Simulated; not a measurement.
# InCl2F (SMILES [F][In]([Cl])[Cl]): PBE/def2-SVP (core potential)

Aim: the electronic atomisation energy of InCl2F at PBE/def2-SVP (core potential), from 4 runs. 

The calculation is run with an electronic-structure code.

38 further runs of the same task are left out: 7 that didn't finish, 31 set aside as unsound or not needed. Runs told in other sessions of the task aren't counted.

### Step 1. Starting point

The species is InCl2F (4 atoms), meant as a singlet with charge 0. As SMILES, `[F][In]([Cl])[Cl]`. The shape is that of a PBE0-D4/def2-TZVP optimisation.

Bond lengths: F1–In2 1.926 Å, In2–Cl3 2.285 Å, In2–Cl4 2.285 Å. Angles: F1–In2–Cl3 117.6°, F1–In2–Cl4 117.6°, Cl3–In2–Cl4 124.8°.

### Step 2. A single-point energy at PBE/def2-SVP (core potential)

The input, input.yaml:

```yaml
crystal:
  periodic: [false, false, false]
  atoms:
    - {symbol: F, position_ang: [0.230900, 0.992100, 1.678900]}
    - {symbol: In, position_ang: [0.019100, 0.009200, 0.035600]}
    - {symbol: Cl, position_ang: [1.200200, -1.933300, -0.195800]}
    - {symbol: Cl, position_ang: [-1.394700, 0.871700, -1.539000]}
basis:
  gaussian:
    orbitals: def2-SVP
hamiltonian:
  xc: {name: PBE}
accuracy: high
output: {orbitals: {seedname: orbitals}}
```

The run is started by

```bash
$ dft run input.yaml --threads 1 --pin off --max-ram 3480MiB --events-out events.jsonl --progress --plain --runs-dir runs
```

The program printed:

```text
Warning: RAYON_NUM_THREADS=1 ignored (pool sized by the plan → 1); use --threads N
Functional definition: PBE
  name "PBE"
  parameter kappa = 0.804
  parameter beta = 0.06672455060314922
  exchange = pbe_x(kappa = kappa, mu = beta*pi^2/3)
  correlation = pbe_c(beta = beta)
1561 factors; integrals over basis functions are off by at most 3.4e-9 eV
mean field evaluation 1: about -32912.5475 eV, gradient 4.4e1 eV
mean field evaluation 2: about -32841.5293 eV, gradient 1.9e2 eV
mean field evaluation 4: about -32915.7197 eV, gradient 1.6e1 eV
mean field evaluation 8: about -32916.3099 eV, gradient 9.2e-1 eV
mean field evaluation 16: about -32916.3116 eV, gradient 4.0e-5 eV
mean field -32916.31162774 eV, -1209.6521408421 hartree, gradient 5.1e-8 eV, S^2 0.000000; 0 other end points of the search recorded, 0 dependent functions left out
reference -32916.31163202 eV, -1209.6521409994 hartree; 32, 32 occupied and 44, 44 virtual orbitals, 1561 factors
Total energy: -32916.31163202 eV, -1209.6521409994 hartree
```

Run time: 4.8 s. Hardware: 1 thread of Arm Neoverse V2, shared host; peak memory 0.18 GiB.

### Step 3. The Cl atom at the same level

The input, in.yaml:

```yaml
crystal:
  periodic: [false, false, false]
  atoms:
    - symbol: Cl
      position_ang: [0.000000, 0.000000, 0.000000]
basis:
  gaussian:
    orbitals: def2-SVP
magnetization:
  spin_polarized: true
  initial_magnetization: 1
hamiltonian:
  xc: pbe
accuracy: high
```

Run the same way, it converges to -459.79702 Eh (log not shown).

### Step 4. The F atom at the same level

The input, molecule.yaml:

```yaml
crystal:
  periodic: [false, false, false]
  atoms:
    - {symbol: F, position_ang: [0.000000, 0.000000, 0.000000]}
basis:
  gaussian:
    orbitals: def2-SVP
hamiltonian:
  xc: {name: PBE}
accuracy: high
magnetization:
  spin_polarized: true
  initial_magnetization: 1
```

Run the same way, it converges to -99.53976 Eh (log not shown).

### Step 5. The In atom, same level

The input, input.yaml:

```yaml
crystal:
  periodic: [false, false, false]
  atoms:
    - {symbol: In, position_ang: [0.000000, 0.000000, 0.000000]}
basis:
  gaussian:
    orbitals: def2-SVP
accuracy: high
magnetization:
  spin_polarized: true
  initial_magnetization: 1
hamiltonian:
  xc: {name: PBE}
```

Run the same way, it converges to -190.11196 Eh (log not shown).

### Step 6. Results

Level: PBE/def2-SVP (core potential).

| quantity | value |
| --- | --- |
| molecule: total energy | -1209.65214 Eh |
| molecule: HOMO energy | -7.97 eV |
| molecule: LUMO energy | -3.72 eV |
| molecule: HOMO–LUMO gap | 4.25 eV |
| Cl atom: total energy | -459.79702 Eh |
| Cl atom: ⟨S²⟩ | 0.752 |
| F atom: total energy | -99.53976 Eh |
| F atom: ⟨S²⟩ | 0.751 |
| In atom: total energy | -190.11196 Eh |
| In atom: ⟨S²⟩ | 0.752 |
| electronic atomisation energy | 11.058 eV |

Taking the molecule apart into free atoms costs 11.06 eV (1067 kJ/mol), before zero-point energy and without spin-orbit coupling.
